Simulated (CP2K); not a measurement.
# CH5BN2 (SMILES B1NCN1) at GFN2-xTB

What is the energy change on altering one bond length of CH5BN2 at GFN2-xTB? 

The results are computed with CP2K 2026.2.

1 further run of the same task is left out (it didn't finish). Runs told in other sessions of the task aren't counted.

## (1) The molecule

CH5BN2 has 9 atoms, charge 0, and is taken as a singlet. SMILES: `B1NCN1`. The coordinates come from a PBE0-D4/def2-TZVP relaxation.

Bond lengths: B1–N2 1.430 Å, N2–C3 1.458 Å, B1–N4 1.430 Å, C3–N4 1.458 Å, B1–H5 1.191 Å, N2–H6 1.003 Å, C3–H7 1.097 Å, C3–H8 1.097 Å, N4–H9 1.003 Å. Some angles: B1–N2–C3 88.7°, N2–B1–N4 92.5°, N2–C3–N4 90.2°, B1–N4–C3 88.7°, B1–N2–H6 135.4°, C3–N2–H6 124.3°, N2–B1–H5 133.7°, N4–B1–H5 133.8°, N2–C3–H7 113.7°, N2–C3–H8 114.4°.

## (2) A single-point energy at GFN2-xTB

Input file molecule.xyz:

```xyz
9

B     -0.538100     0.903800    -0.424200
N      0.763900     0.350100    -0.630900
C      0.430100    -0.702400     0.322000
N     -0.891500    -0.116200     0.513500
H     -1.109600     1.851900    -0.864600
H      1.686500     0.722000    -0.761500
H      0.420000    -1.707100    -0.117100
H      1.046900    -0.704100     1.228600
H     -1.719800    -0.644400     0.717000
```

Input file molecule.inp:

```
&GLOBAL
    PROJECT_NAME molecule
    RUN_TYPE ENERGY
    PRINT_LEVEL MEDIUM
&END GLOBAL

&FORCE_EVAL
    METHOD Quickstep
    &DFT
        CHARGE 0
        MULTIPLICITY 1
        &QS
            METHOD XTB
            EPS_DEFAULT 1.0E-10
            &XTB
                GFN_TYPE TBLITE
                &TBLITE
                    METHOD GFN2
                &END TBLITE
                CHECK_ATOMIC_CHARGES F
            &END XTB
        &END QS
        &POISSON
            PERIODIC NONE
            POISSON_SOLVER ANALYTIC
        &END POISSON
        &SCF
            SCF_GUESS ATOMIC
            EPS_SCF 1.0E-07
            MAX_SCF 150
            ADDED_MOS 2
            &DIAGONALIZATION
                ALGORITHM STANDARD
            &END DIAGONALIZATION
            &MIXING
                METHOD DIRECT_P_MIXING
                ALPHA 0.4
            &END MIXING
            &SMEAR ON
                METHOD FERMI_DIRAC
                ELECTRONIC_TEMPERATURE [K] 300
            &END SMEAR
        &END SCF
        &PRINT
            &MOMENTS
                PERIODIC F
                REFERENCE COM
                MAX_MOMENT 1
            &END MOMENTS
            &MO ON
                ENERGIES T
                OCCUPATION_NUMBERS T
                NDIGITS 6
                &EACH
                    QS_SCF 0
                &END EACH
                ADD_LAST NUMERIC
            &END MO
            &HIRSHFELD OFF
            &END HIRSHFELD
        &END PRINT
    &END DFT
    &SUBSYS
        &CELL
            ABC [angstrom] 15.4 15.6 14.1
            PERIODIC NONE
        &END CELL
        &TOPOLOGY
            COORD_FILE_NAME molecule.xyz
            COORD_FILE_FORMAT XYZ
            &CENTER_COORDINATES
            &END CENTER_COORDINATES
        &END TOPOLOGY
    &END SUBSYS
&END FORCE_EVAL
```

Command:

```sh
$ OMP_NUM_THREADS=1 cp2k.psmp -i molecule.inp > molecule.out 2>&1
```

The program printed:

```text
CP2K| version string:                                       CP2K version 2026.2
[...]
 GLOBAL| Method name                                                        CP2K
[...]
 GLOBAL| Run type                                                         ENERGY
[...]
                             - Atoms:                                          9
[...]
                             - Spherical basis functions:                     21
[...]
 Number of electrons:                                                         22
[...]
  *** SCF run converged in    14 steps ***
[...]
  Fermi energy:                                                -0.19009555817107
[...]
 TB_DIPOLE| Moment [Debye]          0.30580215      -0.50737201       0.23594621
 TB_DIPOLE| Derivative [a.u.]       0.00000000       0.00000000       0.00000000
[...]
 ENERGY| Total FORCE_EVAL ( QS ) energy [hartree]            -11.778649682320468
[...]
```

It took 0.28 s on 1 thread of Arm Neoverse V1, shared host.

## (3) The distorted shape, same level

Input file molecule.xyz:

```xyz
9

B     -0.530020     1.707544    -0.072927
N      0.771980     1.153844    -0.279627
C      0.438180     0.101344     0.673273
N     -0.883420     0.687544     0.864773
H     -1.101520     2.655644    -0.513327
H      1.694580     1.525744    -0.410227
H      0.420000    -1.707100    -0.117100
H      1.054980     0.099644     1.579873
H     -1.711720     0.159344     1.068273
```

Input file mol.inp:

```
&GLOBAL
 PROJECT_NAME mol
 RUN_TYPE ENERGY
 PRINT_LEVEL MEDIUM
&END GLOBAL
&FORCE_EVAL
 METHOD QS
 &DFT
  CHARGE 0
  MULTIPLICITY 1
  ! Quickstep
  &QS
   METHOD XTB
   EPS_DEFAULT 1.0E-10
   &XTB
    GFN_TYPE TBLITE
    &TBLITE
     METHOD GFN2
    &END TBLITE
    CHECK_ATOMIC_CHARGES F
   &END XTB
  &END QS
  ! cluster boundary conditions
  &POISSON
   PERIODIC NONE
   POISSON_SOLVER ANALYTIC
  &END POISSON
  ! self-consistent field
  &SCF
   SCF_GUESS ATOMIC
   EPS_SCF 1.0E-07
   MAX_SCF 150
   ADDED_MOS 2
   &DIAGONALIZATION
    ALGORITHM STANDARD
   &END DIAGONALIZATION
   &MIXING
    METHOD DIRECT_P_MIXING
    ALPHA 0.4
   &END MIXING
   &SMEAR ON
    METHOD FERMI_DIRAC
    ELECTRONIC_TEMPERATURE [K] 300
   &END SMEAR
  &END SCF
  ! extra output
  &PRINT
   &MOMENTS
    PERIODIC F
    REFERENCE COM
    MAX_MOMENT 1
   &END MOMENTS
   &MO ON
    ENERGIES T
    OCCUPATION_NUMBERS T
    NDIGITS 6
    &EACH
     QS_SCF 0
    &END EACH
    ADD_LAST NUMERIC
   &END MO
   &HIRSHFELD OFF
   &END HIRSHFELD
  &END PRINT
 &END DFT
 &SUBSYS
  ! vacuum box
  &CELL
   ABC [angstrom] 15.4 16.4 14.1
   PERIODIC NONE
  &END CELL
  &TOPOLOGY
   COORD_FILE_NAME molecule.xyz
   COORD_FILE_FORMAT XYZ
   &CENTER_COORDINATES
   &END CENTER_COORDINATES
  &END TOPOLOGY
 &END SUBSYS
&END FORCE_EVAL
```

Command:

```sh
$ OMP_NUM_THREADS=1 cp2k.psmp -i mol.inp > mol.out 2>&1
```

The program printed:

```text
CP2K| version string:                                       CP2K version 2026.2
[...]
 GLOBAL| Method name                                                        CP2K
[...]
 GLOBAL| Run type                                                         ENERGY
[...]
                             - Atoms:                                          9
[...]
                             - Spherical basis functions:                     21
[...]
 Number of electrons:                                                         22
[...]
  *** SCF run converged in    17 steps ***
[...]
  Fermi energy:                                                -0.31048371917579
[...]
 TB_DIPOLE| Moment [Debye]         -0.04084813       1.54795419       0.64611000
 TB_DIPOLE| Derivative [a.u.]       0.00000000       0.00000000       0.00000000
[...]
 ENERGY| Total FORCE_EVAL ( QS ) energy [hartree]            -11.677848025249689
[...]
```

It took 0.28 s on 1 thread of Arm Neoverse V1, shared host.

## (4) What came out

Level: GFN2-xTB.

| quantity | value |
| --- | --- |
| first shape: total energy | -11.77865 Eh |
| first shape: dipole moment (from atomic charges alone) | 0.64 D |
| first shape: HOMO energy | -9.98 eV |
| first shape: LUMO energy | -4.28 eV |
| first shape: HOMO–LUMO gap | 5.70 eV |
| first shape: dispersion energy | -9.80 kJ/mol |
| distorted shape: total energy | -11.67785 Eh |
| distorted shape: dipole moment (from atomic charges alone) | 1.68 D |
| distorted shape: HOMO energy | -10.26 eV |
| distorted shape: LUMO energy | -7.55 eV |
| distorted shape: HOMO–LUMO gap | 2.70 eV |
| distorted shape: dispersion energy | -11.55 kJ/mol |
| energy change with the C3–H7 bond stretched from 1.097 to 1.974 Å | 2.743 eV |

**Reading.** With the C3–H7 bond stretched from 1.097 to 1.974 Å the energy rises by 2.74 eV (63 kcal/mol). The first shape isn't relaxed at this level, so the change isn't measured from a minimum. A restricted reference can't describe the breaking bond well at this length. The dipole (first shape) comes from point charges on the atoms alone, without atomic dipoles, so it is partial. The dipole (distorted shape) comes from point charges on the atoms alone, without atomic dipoles, so it is partial.
